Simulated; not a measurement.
# ZnBi: the cost of one run

Computed with an electronic-structure code (DFT PBE, scalar-relativistic, plane waves, PAW, unless a step's input says otherwise).

## (1) The structure to begin with

It takes space group Cmcm (No. 63, orthorhombic). Conventional cell: a = 4.412 Å, b = 11.641 Å, c = 4.382 Å, α = 90.00°, β = 90.00°, γ = 90.00°. Around Zn (site symmetry m2m) lie 7 Bi at 3.17 to 3.54 Å. Bi (site symmetry m2m) has 2 Bi at 2.48 Å as nearest neighbours.

As a file:

```cif
data_structure
_symmetry_space_group_name_H-M 'P 1'
_symmetry_Int_Tables_number 1
_cell_length_a 6.2245
_cell_length_b 6.2245
_cell_length_c 4.3821
_cell_angle_alpha 90.000
_cell_angle_beta 90.000
_cell_angle_gamma 138.486
_cell_volume 112.53
loop_
_atom_site_label
_atom_site_type_symbol
_atom_site_fract_x
_atom_site_fract_y
_atom_site_fract_z
_atom_site_occupancy
Zn1 Zn 0.85400 0.14600 0.75000 1
Zn2 Zn 0.14600 0.85400 0.25000 1
Bi1 Bi 0.55000 0.45000 0.75000 1
Bi2 Bi 0.45000 0.55000 0.25000 1
```

This is candidate A: CrB type (Cmcm, No. 63).

(A quick probe on a coarse mesh, which set the mesh and smearing, is not shown.)

## (3) A loose first relaxation (candidate A)

Contents of input.yaml:

```yaml
crystal:
  lattice:
    - [2.2059667499, -5.8204730799, 0.0]
    - [2.2059667499, 5.8204730799, 0.0]
    - [0.0, 0.0, 4.3821231383]
  atoms:
    - { symbol: Zn, position: [0.854, 0.146, 0.75] }
    - { symbol: Zn, position: [0.146, 0.854, 0.25] }
    - { symbol: Bi, position: [0.55, 0.45, 0.75] }
    - { symbol: Bi, position: [0.45, 0.55, 0.25] }
basis:
  ecutwfc: 420
kpoints:
  mp_grid: { grid: [4, 4, 4] }
hamiltonian:
  xc: pbe
scf:
  occupations: { method: gaussian, width: 0.1 }
  lower_state_search: "off"
output:
  forces: true
  stress: true
  eigenvalues: true
relax:
  adjacent_minimum: "off"
  f_tol: 0.04
  max_steps: 70
  cell: { stress_tol: 0.4 }
```

The run is started by

```sh
$ dft run input.yaml --threads 1 --pin off --max-ram 2560MiB --backend cpu --events-out ev --progress --plain --runs-dir out
```

What time and memory should one allow on 1 thread of Intel Xeon Platinum 8375C at 2.90GHz (Ice Lake), shared host?

About 1.8 min, with a peak of 0.51 GiB.
